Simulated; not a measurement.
# CH5BOS: rigid scan of one bond angle, by script

Wanted for CH5BOS: a rigid scan of one bond angle. SMILES: CB(O)S.

Computed with the Python package of the program. Level of theory: B3LYP/6-31G*.

### 1 The system

Bond lengths: C1–B2 1.585 Å, B2–O3 1.330 Å, B2–S4 1.831 Å, C1–H5 1.089 Å, C1–H6 1.089 Å, C1–H7 1.086 Å, O3–H8 0.958 Å, S4–H9 1.323 Å. Angles: C1–B2–O3 119.8°, C1–B2–S4 120.3°, O3–B2–S4 119.9°, B2–C1–H5 111.3°, B2–C1–H6 111.8°, B2–C1–H7 111.2°, H5–C1–H6 106.8°, H5–C1–H7 107.6°, H6–C1–H7 107.9°, B2–O3–H8 119.3°, B2–S4–H9 97.7°.

No structure file is read: the coordinates are typed or built in the script.

### 2 The code

bend_ch5bos.py reads:

```python
'''Bending curve of CH5BOS.'''

import dft as az
from ase import Atoms

BASIS = '6-31G*'
FUNCTIONAL = 'b3lyp'
FORCE_TOL = 0.02


def main() -> None:
    atoms = Atoms(['C', 'B', 'O', 'S', 'H', 'H', 'H', 'H', 'H'], positions=[
        (0.21769, 0.85792, -0.66519),
        (0.09693, -0.49814, 0.14741),
        (0.86358, -1.53507, -0.17889),
        (-1.09697, -0.64569, 1.52724),
        (-0.71163, 1.09499, -1.18059),
        (0.44027, 1.70143, -0.01405),
        (1.00293, 0.79831, -1.41305),
        (0.78221, -2.35242, 0.31396),
        (-1.59501, 0.57867, 1.46317),
    ])

    # relax first, so that the scan starts from a minimum
    first = (
        az.Crystal.molecule_from_ase(atoms).calculation()
        .basis(gaussian=BASIS)
        .functional(FUNCTIONAL)
        .relax(force_tolerance=FORCE_TOL, max_steps=80)
    )
    atoms.positions = first.run(threads=1).report['positions_ang']

    rows = []
    for angle in [85, 95, 105, 115, 125, 140, 160]:
        bent = atoms.copy()
        bent.set_angle(1, 3, 8, angle, indices=[8])
        job = az.Crystal.molecule_from_ase(bent).calculation()
        job = job.basis(gaussian=BASIS).functional(FUNCTIONAL)
        rows.append((angle, job.run(threads=1).report['free_energy_ev']))
    floor = min(e for _, e in rows)
    for angle, e in rows:
        print(f'angle B1-S3-H8 = {angle:3d} deg   {1000 * (e - floor):9.1f} meV')


if __name__ == '__main__':
    main()
```

### 3 The calls as engine input

The engine receives this input (first run):

```yaml
crystal:
  periodic: [false, false, false]
  atoms:
    - { symbol: C, position_ang: [0.21769, 0.85792, -0.66519] }
    - { symbol: B, position_ang: [0.09693, -0.49814, 0.14741] }
    - { symbol: O, position_ang: [0.86358, -1.53507, -0.17889] }
    - { symbol: S, position_ang: [-1.09697, -0.64569, 1.52724] }
    - { symbol: H, position_ang: [-0.71163, 1.09499, -1.18059] }
    - { symbol: H, position_ang: [0.44027, 1.70143, -0.01405] }
    - { symbol: H, position_ang: [1.00293, 0.79831, -1.41305] }
    - { symbol: H, position_ang: [0.78221, -2.35242, 0.31396] }
    - { symbol: H, position_ang: [-1.59501, 0.57867, 1.46317] }
basis:
  gaussian:
    orbitals: "6-31G*"
hamiltonian:
  xc: b3lyp
relax:
  f_tol: 0.02
  max_steps: 80
```

### 4 Running it

Run with:

```sh
> python bend_ch5bos.py
```

What it wrote:

```text
angle B1-S3-H8 =  85 deg       109.1 meV
angle B1-S3-H8 =  95 deg         0.0 meV
angle B1-S3-H8 = 105 deg        24.7 meV
angle B1-S3-H8 = 115 deg       168.7 meV
angle B1-S3-H8 = 125 deg       414.1 meV
angle B1-S3-H8 = 140 deg       917.7 meV
angle B1-S3-H8 = 160 deg      1636.6 meV
```

Wall time 35 s (1 thread of Arm Neoverse V1, shared host); peak memory 0.22 GiB.

### 5 The relaxation of run 0, step by step

Step by step:

| step | E - E(step 1) (eV) | largest force component (eV/Å) |
| --- | --- | --- |
| 1 | 0.0000 | 1.2359 |
| 2 | -0.0407 | 0.5100 |
| 3 | -0.0532 | 0.0950 |
| 4 | -0.0545 | 0.0742 |
| 5 | -0.0548 | 0.0165 |

Step 1 is the start.

Before: Bond lengths: C1–B2 1.585 Å, B2–O3 1.330 Å, B2–S4 1.831 Å, C1–H5 1.089 Å, C1–H6 1.089 Å, C1–H7 1.086 Å, O3–H8 0.958 Å, S4–H9 1.323 Å. Angles: C1–B2–O3 119.8°, C1–B2–S4 120.3°, O3–B2–S4 119.9°, B2–C1–H5 111.3°, B2–C1–H6 111.8°, B2–C1–H7 111.2°, H5–C1–H6 106.8°, H5–C1–H7 107.6°, H6–C1–H7 107.9°, B2–O3–H8 119.3°, B2–S4–H9 97.7°.

After: Bond lengths: C1–B2 1.574 Å, B2–O3 1.362 Å, B2–S4 1.849 Å, C1–H5 1.098 Å, C1–H6 1.097 Å, C1–H7 1.095 Å, O3–H8 0.969 Å, S4–H9 1.348 Å. Angles: C1–B2–O3 118.9°, C1–B2–S4 123.0°, O3–B2–S4 118.0°, B2–C1–H5 111.1°, B2–C1–H6 111.6°, B2–C1–H7 111.2°, H5–C1–H6 106.5°, H5–C1–H7 108.1°, H6–C1–H7 108.2°, B2–O3–H8 114.4°, B2–S4–H9 98.2°.

Run 0 is this relaxation; the runs after it count from 1.

### 6 The runs side by side

The 7 runs, in the order started:

```csv
run,energy from run 2 (eV),SCF cycles,CPU time (s)
1,0.1091,17,2.1
2,0.0000,17,2.1
3,0.0247,18,2.2
4,0.1687,18,2.2
5,0.4141,18,2.2
6,0.9177,18,2.2
7,1.6366,17,2.1
```

### 7 Results

```
                   quantity                    value
              runs compared                        7
angle B1-S3-H8 (as printed)  160 deg      1636.6 meV
```

**Reading.** All 7 runs converged, in 17 to 18 cycles. Run 0: The relaxation took 4 moves; the largest shift is 0.071 Å, of atom 9 (H). The scan is rigid, and the energies are electronic, in a modest basis. The zero is the lowest point of the grid, which needn't be the minimum. b3lyp holds the VWN-RPA fit, as in Gaussian; the form of ORCA and Turbomole is b3lyp5.
